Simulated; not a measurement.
**Si3Sn: a trial structure relaxed**

Aim: relax Si3Sn from this start, Li3N type (P6/mmm, No. 191), and see where it ends.

Method: DFT PBE, scalar-relativistic, plane waves, PAW.

### 1 The starting structure

Symmetry: P6/mmm, No. 191, hexagonal system. The conventional cell has a = 4.320 Å, b = 4.320 Å, c = 4.559 Å, α = 90.00°, β = 90.00°, γ = 120.00°. Around Si (site symmetry 6/mmm) lie 2 Sn at 2.28 Å. Si (site symmetry -6m2) has 3 Sn at 2.49 Å and 3 Si at 2.49 Å as nearest neighbours. Around Sn (site symmetry 6/mmm) lie 8 Si at 2.28 to 2.49 Å.

As a file:

```
CELL_PARAMETERS angstrom
4.31974 0.00000 0.00000
-2.15987 3.74101 0.00000
0.00000 0.00000 4.55904
ATOMIC_POSITIONS crystal
Si 0.00000 0.00000 0.50000
Si 0.33333 0.66667 0.00000
Si 0.66667 0.33333 0.00000
Sn 0.00000 0.00000 0.00000
```

### 2 A first look at the start

input.yaml reads:

```yaml
crystal:
  lattice:
    - [4.3197407017, 0.0, 0.0]
    - [-2.1598703508, 3.7410051855, 0.0]
    - [0.0, 0.0, 4.5590380465]
  atoms:
    - { symbol: Si, position: [0.0, 0.0, 0.5] }
    - { symbol: Si, position: [0.3333333333, 0.6666666667, 0.0] }
    - { symbol: Si, position: [0.6666666667, 0.3333333333, 0.0] }
    - { symbol: Sn, position: [0.0, 0.0, 0.0] }
basis:
  ecutwfc: 420
kpoints:
  mp_grid: { grid: [6, 6, 4] }
hamiltonian:
  xc: pbe
scf:
  occupations: { method: gaussian, width: 0.1 }
  lower_state_search: "off"
output:
  forces: true
  stress: true
  eigenvalues: true
```

Run with:

```
$ dft run input.yaml --threads 1 --pin off --max-ram 2560MiB --backend cpu --events-out ev --progress --plain --runs-dir out
```

Output (excerpt; [...] marks lines left out):

```text
Warning: RAYON_NUM_THREADS=1 ignored (pool sized by the plan → 1); use --threads N
[...]
Pseudopotentials: kind: paw
Pseudopotential: Si, paw, valence charge 4, recommended cutoff 420 eV (normal), Si.paw
Pseudopotential: Sn, paw, valence charge 14, recommended cutoff 420 eV (normal), Sn.paw
Functional definition: PBE
[...]
Crystal: 4 atoms, lattice volume = 73.675 Å³
Basis set: ecut = 420 eV, 1461 PW (Γ), exchange–correlation on 60×60×64 points (8 copies of the dense FFT grid, shifted against one another)
Bands: 17, of which v1, the nominal top of the filled ones, is band 13 counted from 1 (12 counted from 0)
Symmetry: 24 space group operations
Space group: P6/mmm (ITA 191), of the structure as read, at distance tolerance 4.2e-5 Å
k-points: 21 of 144
[...]
SCF iter   1: F=—  HF=-7923.524425 eV  |F-HF|=—  |Δ(HF+E_count)|=         —  Δρ=6.26e-3  dr2=9.75e-2  ethr=1.77e-3  ⟨swp⟩=6.5  Hψ=2170  notcnv=0
[...]
SCF iter   7: F=-7923.504105 eV  HF=-7923.504105 eV  |F-HF|=9.83e-9  |Δ(HF+E_count)|=   8.64e-8  Δρ=3.81e-6  dr2=1.09e-8  ethr=3.85e-10  ⟨swp⟩=6.9  Hψ=1807  notcnv=0
[...]
SCF converged after 7 iterations
Free energy (F): -7923.504105 eV
[...]
E sigma→0 (E₀):  -7923.497775 eV
Entropy (-TS):   -0.012660 eV (-3.165 meV/atom)
Fermi energy:    10.045000 eV
[...]
--- Forces (eV/Å), atoms counted from 1 ---
  atom   1  Si     0.00000000     0.00000000     0.00000000
  atom   2  Si     0.00000000     0.00000000     0.00000000
  atom   3  Si    -0.00000000    -0.00000000     0.00000000
  atom   4  Sn    -0.00000000    -0.00000000     0.00000000
[...]
--- Stress (GPa, compression-positive) ---
       34.506041       0.000000       0.000000
       -0.000000      34.506041       0.000000
        0.000000       0.000000      48.855203
  P = ⅓ Tr σ = 39.2891 GPa (392.891 kbar)
--- Band table (eV; the first three rows and the last of 21) ---
  k-point 0: bands = ["-12.6978", "-12.5026", "-12.5026", "-12.3584", "-12.3584", "-4.5714", "3.7493", "3.7638", "5.6579", "5.6579", "6.6298", "6.6298", "7.3909", "8.4276", "10.9973", "12.5040", "12.5040"]
[...]
```

Run time: 0.99 s. Hardware: 1 thread of Intel Xeon 6975P-C (Granite Rapids), shared host; peak memory 0.36 GiB.

From the probe: pressure 39.3 GPa, largest force 0.00 eV/Å, gap on this mesh none (metal). With stress or forces this large, a rough relaxation on a coarse mesh goes ahead of the careful one.

### 3 Rough relaxation on the coarse mesh

input.yaml: that of step 2 with these lines changed.

```diff
@@ -23 +23,6 @@
   eigenvalues: true
+relax:
+  adjacent_minimum: "off"
+  f_tol: 0.04
+  max_steps: 70
+  cell: { stress_tol: 0.4 }
```

Run with:

```
$ dft run input.yaml --threads 1 --pin off --max-ram 2560MiB --backend cpu --events-out ev --progress --plain --runs-dir out
```

Output:

```text
Warning: RAYON_NUM_THREADS=1 ignored (pool sized by the plan → 1); use --threads N
Engine: dft, x86_64-unknown-linux-gnu
[... 4 set-up lines as earlier in the session ...]
  parameter kappa = 0.804
  parameter beta = 0.06672455060314922
  exchange = pbe_x(kappa = kappa, mu = beta*pi^2/3)
  correlation = pbe_c(beta = beta)
Crystal: 4 atoms, lattice volume = 73.675 Å³
Basis set: ecut = 420 eV, 1461 PW (Γ), exchange–correlation on 60×60×64 points (8 copies of the dense FFT grid, shifted against one another)
Bands: 17, of which v1, the nominal top of the filled ones, is band 13 counted from 1 (12 counted from 0)
[... 2 set-up lines as earlier in the session ...]
k-points: 21 of 144
Non-local potential: Si, projectors of the file, l = 0: 2, l = 1: 2, l = 2: 2
Non-local potential: Sn, projectors of the file, l = 0: 2, l = 1: 2, l = 2: 2, l = 3: 2
PAW form: soft (Blöchl's): semilocal exchange-correlation on the pseudo side does not see the compensation charge
PAW one-centre angular grid: Si, 110 points (default); XC on 64 Gauss nodes
PAW one-centre angular grid: Sn, 590 points (default); XC on 64 Gauss nodes
Initial density: superposition of atomic densities (neutral atoms: chi_scale 0, normalization atom), corrected by the library's trained network
Initial wavefunctions: pseudopotential atomic-orbital guess
Functional: x = pbe(κ = 0.804, μ = 0.2195149727645171), c = pbe(β = 0.06672455060314922)
SCF iter   1: F=—  HF=-7923.524426 eV  |F-HF|=—  |Δ(HF+E_count)|=         —  Δρ=6.26e-3  dr2=9.75e-2  ethr=1.77e-3  ⟨swp⟩=6.5  Hψ=2170  notcnv=0
preconditioner: auto → Kerker (q_TF=auto, 2.294 Å⁻¹)  [metal: Δε(μ)=0.044 eV  Ē_g=7.621 eV  σ=0.100 eV  W_gap=0.24  n_scr=20 (ndim 8)  ℏωp=17.3 eV  f_vac=0.000  D(μ)=2.53/eV (n_scr^D=20)]
SCF iter   2: F=—  HF=-7923.508270 eV  |F-HF|=—  |Δ(HF+E_count)|=   1.62e-2  Δρ=2.90e-3  dr2=2.01e-2  ethr=3.75e-4  ⟨swp⟩=1.0  Hψ=525  notcnv=0
SCF iter   3: F=—  HF=-7923.504207 eV  |F-HF|=—  |Δ(HF+E_count)|=   4.06e-3  Δρ=7.15e-4  dr2=8.51e-4  ethr=7.72e-5  ⟨swp⟩=2.2  Hψ=460  notcnv=0
SCF iter   4: F=—  HF=-7923.504080 eV  |F-HF|=—  |Δ(HF+E_count)|=   1.27e-4  Δρ=2.60e-4  dr2=1.13e-4  ethr=3.27e-6  ⟨swp⟩=2.4  Hψ=542  notcnv=0
SCF iter   5: F=—  HF=-7923.504060 eV  |F-HF|=—  |Δ(HF+E_count)|=   2.00e-5  Δρ=8.99e-5  dr2=1.21e-5  ethr=4.33e-7  ⟨swp⟩=2.6  Hψ=640  notcnv=0
SCF iter   6: F=—  HF=-7923.504105 eV  |F-HF|=—  |Δ(HF+E_count)|=   4.52e-5  Δρ=2.47e-5  dr2=7.40e-7  ethr=4.65e-8  ⟨swp⟩=2.0  Hψ=506  notcnv=0
SCF iter   7: F=-7923.504105 eV  HF=-7923.504105 eV  |F-HF|=9.83e-9  |Δ(HF+E_count)|=   8.67e-8  Δρ=3.81e-6  dr2=1.09e-8  ethr=3.85e-10  ⟨swp⟩=6.9  Hψ=1807  notcnv=0
SCF 1 converged in 7 iterations: F = -7923.504105 eV  dr2 = 1.09e-8
relax step   1: F+E_penalty+E_count = -7923.50410529 eV  Δ(F+E_penalty+E_count) = +0.000e0 eV  max|allowed force component| = 1.249e-16 eV/Å  Δτ_max = 0.0000 Å  P = +39.289 GPa  Ω = 73.675 Å³  (7 SCF iters, dr2 threshold 1.00e-7 eV, accepted)
Crystal: 4 atoms, lattice volume = 82.421 Å³
Basis set: ecut = 420 eV, 1617 PW (Γ), exchange–correlation on 60×60×64 points (8 copies of the dense FFT grid, shifted against one another)
Initial density: handed on by an earlier stage of this run
Initial wavefunctions: those handed on with the density
iter 1 solved again at ethr=1.58e-4 eV; its pass at ethr=3.10e-3 eV (dr2=4.11e-2 eV) is discarded
SCF iter   1: F=—  HF=-7925.183479 eV  |F-HF|=—  |Δ(HF+E_count)|=         —  Δρ=5.56e-3  dr2=4.22e-2  ethr=1.58e-4  ⟨swp⟩=1.3  Hψ=2485  notcnv=0
preconditioner: auto → Kerker (q_TF=auto, 2.251 Å⁻¹)  [metal: Δε(μ)=0.026 eV  Ē_g=7.145 eV  σ=0.100 eV  W_gap=0.14  n_scr=20 (ndim 8)  ℏωp=16.4 eV  f_vac=0.000  D(μ)=3.07/eV (n_scr^D=20)]
SCF iter   2: F=—  HF=-7925.174224 eV  |F-HF|=—  |Δ(HF+E_count)|=   9.25e-3  Δρ=3.32e-3  dr2=1.45e-2  ethr=1.58e-4  ⟨swp⟩=1.0  Hψ=357  notcnv=0
SCF iter   3: F=—  HF=-7925.169481 eV  |F-HF|=—  |Δ(HF+E_count)|=   4.74e-3  Δρ=4.79e-4  dr2=5.28e-4  ethr=5.58e-5  ⟨swp⟩=2.5  Hψ=507  notcnv=0
SCF iter   4: F=—  HF=-7925.169421 eV  |F-HF|=—  |Δ(HF+E_count)|=   6.01e-5  Δρ=2.28e-4  dr2=9.37e-5  ethr=2.03e-6  ⟨swp⟩=2.3  Hψ=541  notcnv=0
SCF iter   5: F=—  HF=-7925.169518 eV  |F-HF|=—  |Δ(HF+E_count)|=   9.75e-5  Δρ=5.32e-5  dr2=2.97e-6  ethr=3.61e-7  ⟨swp⟩=2.2  Hψ=504  notcnv=0
SCF iter   6: F=-7925.169520 eV  HF=-7925.169520 eV  |F-HF|=1.12e-7  |Δ(HF+E_count)|=   1.51e-6  Δρ=1.53e-5  dr2=2.26e-7  ethr=1.54e-9  ⟨swp⟩=7.0  Hψ=1896  notcnv=0
SCF 2 converged in 6 iterations: F = -7925.169520 eV  dr2 = 2.26e-7
relax step   2: F+E_penalty+E_count = -7925.16951981 eV  Δ(F+E_penalty+E_count) = -1.665e0 eV  max|allowed force component| = 8.327e-17 eV/Å  Δτ_max = 0.0000 Å  P = +21.513 GPa  Ω = 82.421 Å³  energy of the carried Pulay correction = -3.289e-3 eV  (6 SCF iters, dr2 threshold 4.00e-7 eV, accepted)
Crystal: 4 atoms, lattice volume = 92.354 Å³
Basis set: ecut = 420 eV, 1835 PW (Γ), exchange–correlation on 60×60×64 points (8 copies of the dense FFT grid, shifted against one another)
iter 1 solved again at ethr=1.15e-4 eV; its pass at ethr=3.10e-3 eV (dr2=2.99e-2 eV) is discarded
SCF iter   1: F=—  HF=-7926.132226 eV  |F-HF|=—  |Δ(HF+E_count)|=         —  Δρ=4.72e-3  dr2=3.01e-2  ethr=1.15e-4  ⟨swp⟩=1.0  Hψ=2676  notcnv=0
preconditioner: auto → Kerker (q_TF=auto, 2.209 Å⁻¹)  [metal: Δε(μ)=0.084 eV  Ē_g=6.694 eV  σ=0.100 eV  W_gap=0.39  n_scr=20 (ndim 8)  ℏωp=15.5 eV  f_vac=0.000  D(μ)=3.65/eV (n_scr^D=22)]
SCF iter   2: F=—  HF=-7926.125749 eV  |F-HF|=—  |Δ(HF+E_count)|=   6.48e-3  Δρ=2.81e-3  dr2=1.01e-2  ethr=1.15e-4  ⟨swp⟩=1.0  Hψ=357  notcnv=0
SCF iter   3: F=—  HF=-7926.122555 eV  |F-HF|=—  |Δ(HF+E_count)|=   3.19e-3  Δρ=3.46e-4  dr2=3.08e-4  ethr=3.88e-5  ⟨swp⟩=2.7  Hψ=537  notcnv=0
SCF iter   4: F=—  HF=-7926.122597 eV  |F-HF|=—  |Δ(HF+E_count)|=   4.13e-5  Δρ=1.60e-4  dr2=5.89e-5  ethr=1.19e-6  ⟨swp⟩=1.2  Hψ=386  notcnv=0
SCF iter   5: F=—  HF=-7926.122601 eV  |F-HF|=—  |Δ(HF+E_count)|=   4.66e-6  Δρ=4.94e-5  dr2=5.80e-6  ethr=2.26e-7  ⟨swp⟩=2.2  Hψ=505  notcnv=0
SCF iter   6: F=-7926.122604 eV  HF=-7926.122604 eV  |F-HF|=7.52e-8  |Δ(HF+E_count)|=   2.18e-6  Δρ=1.28e-5  dr2=1.90e-7  ethr=1.54e-9  ⟨swp⟩=5.3  Hψ=1850  notcnv=0
SCF 3 converged in 6 iterations: F = -7926.122604 eV  dr2 = 1.90e-7
relax step   3: F+E_penalty+E_count = -7926.12260374 eV  Δ(F+E_penalty+E_count) = -9.531e-1 eV  max|allowed force component| = 1.850e-17 eV/Å  Δτ_max = 0.0000 Å  P = +9.673 GPa  Ω = 92.354 Å³  energy of the carried Pulay correction = -6.607e-3 eV  (6 SCF iters, dr2 threshold 4.00e-7 eV, accepted)
[... 12 lines left out ...]
relax step   4: F+E_penalty+E_count = -7926.53019908 eV  Δ(F+E_penalty+E_count) = -4.076e-1 eV  max|allowed force component| = 6.939e-17 eV/Å  Δτ_max = 0.0000 Å  P = +2.020 GPa  Ω = 104.219 Å³  energy of the carried Pulay correction = -1.009e-2 eV  (7 SCF iters, dr2 threshold 4.00e-7 eV, accepted)
[... 11 lines left out ...]
relax step   5: F+E_penalty+E_count = -7926.55810978 eV  Δ(F+E_penalty+E_count) = -2.791e-2 eV  max|allowed force component| = 1.411e-16 eV/Å  Δτ_max = 0.0000 Å  P = -0.276 GPa  Ω = 109.463 Å³  energy of the carried Pulay correction = -1.149e-2 eV  (6 SCF iters, dr2 threshold 4.00e-7 eV, accepted)
[... 9 lines left out ...]
relax step   6: F+E_penalty+E_count = -7926.55897618 eV  Δ(F+E_penalty+E_count) = -8.664e-4 eV  max|allowed force component| = 5.320e-17 eV/Å  Δτ_max = 0.0000 Å  P = +0.001 GPa  Ω = 108.772 Å³  energy of the carried Pulay correction = -1.131e-2 eV  (4 SCF iters, dr2 threshold 4.00e-7 eV, accepted)
[... 11 lines left out ...]
relax step   7: F+E_penalty+E_count = -7926.59106962 eV  Δ(F+E_penalty+E_count) = -3.209e-2 eV  max|allowed force component| = 6.014e-17 eV/Å  Δτ_max = 0.0000 Å  P = +0.299 GPa  Ω = 108.772 Å³  stress off target by 4.33e-1 GPa  SCF on the basis re-selected at this cell (its energy is not comparable with the rows above)  (6 SCF iters)
[... 10 lines left out ...]
relax step   8: F+E_penalty+E_count = -7926.59177311 eV  Δ(F+E_penalty+E_count) = -7.035e-4 eV  max|allowed force component| = 6.939e-17 eV/Å  Δτ_max = 0.0000 Å  P = +0.022 GPa  Ω = 109.512 Å³  energy of the carried Pulay correction = -1.147e-4 eV  (4 SCF iters, dr2 threshold 4.00e-7 eV, accepted)
iter 1 solved again at ethr=7.21e-7 eV; its pass at ethr=3.10e-3 eV (dr2=1.87e-4 eV) is discarded
SCF iter   1: F=—  HF=-7926.591838 eV  |F-HF|=—  |Δ(HF+E_count)|=         —  Δρ=1.06e-5  dr2=3.17e-7  ethr=7.21e-7  ⟨swp⟩=3.1  Hψ=3010  notcnv=0
eigensolver tolerance schedule: the retry pair's looser diagonalisation over-reported the residual by 590.13 of it (diagonalisation noise at 0.16 of the residual, at the tolerance the schedule requests for it); recorded, not acted on — ethr = c·dr2/N_el stays at c = 1.0e-1
preconditioner: auto → Kerker (q_TF=auto, 2.147 Å⁻¹)  [metal: Δε(μ)=0.078 eV  Ē_g=6.023 eV  σ=0.100 eV  W_gap=0.38  n_scr=20 (ndim 8)  ℏωp=14.2 eV  f_vac=0.000  D(μ)=3.26/eV (n_scr^D=20)]
SCF iter   2: F=—  HF=-7926.591883 eV  |F-HF|=—  |Δ(HF+E_count)|=   4.56e-5  Δρ=8.27e-6  dr2=2.06e-7  ethr=1.22e-9  ⟨swp⟩=2.8  Hψ=675  notcnv=0
SCF iter   3: F=—  HF=-7926.591883 eV  |F-HF|=—  |Δ(HF+E_count)|=   8.51e-8  Δρ=4.29e-6  dr2=4.00e-8  ethr=7.92e-10  ⟨swp⟩=2.2  Hψ=518  notcnv=0
SCF iter   4: F=—  HF=-7926.591883 eV  |F-HF|=—  |Δ(HF+E_count)|=   5.30e-9  Δρ=3.03e-6  dr2=9.50e-9  ethr=1.54e-10  ⟨swp⟩=2.2  Hψ=541  notcnv=0
SCF iter   5: F=-7926.591883 eV  HF=-7926.591883 eV  |F-HF|=2.68e-10  |Δ(HF+E_count)|=   5.82e-9  Δρ=1.25e-6  dr2=1.63e-9  ethr=9.85e-12  ⟨swp⟩=3.3  Hψ=1442  notcnv=0
SCF 9 converged in 5 iterations: F = -7926.591883 eV  dr2 = 1.63e-9
relax step   9: F+E_penalty+E_count = -7926.59188347 eV  Δ(F+E_penalty+E_count) = -1.104e-4 eV  max|allowed force component| = 1.434e-16 eV/Å  Δτ_max = 0.0000 Å  P = +0.022 GPa  Ω = 109.512 Å³  stress off target by 3.06e-2 GPa  SCF on the basis re-selected at this cell (its energy is not comparable with the rows above)  (5 SCF iters)
basis re-selected at this cell: Δ(F+E_penalty+E_count) = -1.104e-4 eV, ΔP = -0.000 GPa vs the last step (what re-selecting the basis moved, of the pressure what is left beyond the Pulay correction that the steps carried, after the strain that the cell walked since its last selection, with what the two solves' SCF thresholds leave and, on support functions, any second-order correction that the steps lacked; it is no measure of the basis error at this ecutwfc). This SCF's stress stands 3.06e-2 GPa from its target on what of the cell is left free (relax.cell.stress_tol is 4.00e-1 GPa) and its largest allowed force component is 1.43e-16 eV/Å (relax.f_tol is 4.00e-2 eV/Å): within both
SCF converged after 5 iterations
Free energy (F): -7926.591883 eV
Harris-Foulkes:  -7926.591883 eV  (|F-HF|=2.68e-10)
Internal energy: -7926.575609 eV  (E = F + TS)
E sigma→0 (E₀):  -7926.583746 eV
Entropy (-TS):   -0.016275 eV (-4.069 meV/atom)
Fermi energy:    5.454003 eV
--- Per-component energies (eV) ---
  E_band       = -149.676105
  E_kinetic    = 296.951666
  E_local      = -1674.298150  (includes V_loc(G=0)·N_el)
  E_nonlocal   = 46.616027
  E_hartree    = 886.668869
  E_xc         = -543.287335
  E_vxc        = -229.603123  (∫ρ·V_xc dr)
  E_paw        = -5673.632905  (= ΣΔE_a)
  E_vpaw       = -362.680431  (= ΣTr[D̂ρ^β])
  E_aug_tail   = 0.000024  (compensation charges beyond the density's cutoff)
  E_ewald      = -1265.593806
  E_smearing   = -0.016275  (= −TS)
  E_closure    = 0.000000  (closes the sum)
  Σ components = -7926.591883   (vs F -7926.591883, Δ=0.00e0)
--- Forces (eV/Å), atoms counted from 1 ---
  atom   1  Si     0.00000000    -0.00000000     0.00000000
  atom   2  Si    -0.00000000     0.00000000     0.00000000
  atom   3  Si     0.00000000    -0.00000000     0.00000000
  atom   4  Sn    -0.00000000     0.00000000     0.00000000
  max |Σ_I F_I| component: 2.78e-17 eV/Å
--- Stress (GPa, compression-positive) ---
        0.017524      -0.000000       0.000000
       -0.000000       0.017524       0.000000
        0.000000       0.000000       0.030593
  P = ⅓ Tr σ = 0.0219 GPa (0.219 kbar)
--- Band table (eV; the first three rows and the last of 21) ---
  k-point 0: bands = ["-16.1692", "-16.1614", "-16.1614", "-16.0887", "-16.0887", "-6.1211", "-1.0786", "1.0757", "1.7132", "2.6541", "2.6541", "2.9590", "3.0861", "3.0861", "6.1377", "7.0771", "7.0771"]
  k-point 1: bands = ["-16.1668", "-16.1614", "-16.1614", "-16.0889", "-16.0889", "-5.9978", "-1.8713", "1.3936", "1.7371", "2.7907", "2.7907", "3.1135", "3.1135", "3.9090", "5.9809", "6.4781", "6.4781"]
  k-point 2: bands = ["-16.1644", "-16.1614", "-16.1614", "-16.0890", "-16.0890", "-5.8528", "-2.4649", "1.5869", "1.7615", "2.9529", "2.9529", "3.1417", "3.1417", "4.2819", "5.9669", "5.9669", "7.8754"]
  k-point 20: bands = ["-16.1583", "-16.1583", "-16.1573", "-16.0904", "-16.0904", "-3.4135", "-2.8329", "-2.8329", "-2.0083", "3.4503", "3.4503", "4.7655", "5.4189", "5.4189", "7.6388", "7.6388", "8.1422"]
--- Relaxed structure (7 steps of the walk, 7 accepted, 2 SCFs on fresh bases) ---
  F+E_penalty+E_count = -7926.59188347 eV   max|allowed force component| = 1.434e-16 eV/Å   (the final SCF, on the basis selected at the relaxed cell)
  cell:  # Å, volume = 109.5118 Å³
    - [4.857637948906767, -3.246212541573844e-11, 0.0]
    - [-2.4288189744252704, 4.206837866156826, 0.0]
    - [0.0, 0.0, 5.358954770225802]
  atoms:
    - { symbol: Si, position: [-4.106084215685572e-35, -1.1529737038257576e-35, 0.5] }
    - { symbol: Si, position: [0.3333333333333333, 0.6666666666666667, 0.0] }
    - { symbol: Si, position: [0.6666666666666669, 0.3333333333333333, 0.0] }
    - { symbol: Sn, position: [7.97476768487144e-35, 5.174974996160504e-35, 0.0] }
```

Run time: 10 s. Hardware: 1 thread of Intel Xeon 6975P-C (Granite Rapids), shared host; peak memory 0.4 GiB.

Relaxation path:

```
step  energy from step 1 (eV/cell)  largest force component (eV/Å)  pressure (GPa)  volume (Å³)
   1                        0.0000                          0.0000           39.29        73.67
   2                       -1.6654                          0.0000           21.51        82.42
   3                       -2.6185                          0.0000            9.67        92.35
   4                       -3.0261                          0.0000            2.02       104.22
   5                       -3.0540                          0.0000           -0.28       109.46
   6                       -3.0549                          0.0000            0.00       108.77
   7                       -3.0870                          0.0000            0.30       108.77
   8                       -3.0877                          0.0000            0.02       109.51
   9                       -3.0878                          0.0000            0.02       109.51
```

Step 1 is the start. Steps 7, 9 each repeat the geometry before them on a plane-wave basis chosen anew, so the energy can jump there without any move.

|  | before | after | change |
| --- | --- | --- | --- |
| a (Å) | 4.320 | 4.858 | +12.5 % |
| b (Å) | 4.320 | 4.858 | +12.5 % |
| c (Å) | 4.559 | 5.359 | +17.5 % |
| volume (Å³/atom) | 18.42 | 27.38 | +48.6 % |
| shortest distance (Å) | 2.280 | 2.679 | +17.5 % |
| space group (0.01 Å) | P6/mmm | P6/mmm | same |

The run keeps the 24 symmetry operations of the start, so it could not have lowered the symmetry.

(Continued in part 2 of 2.)
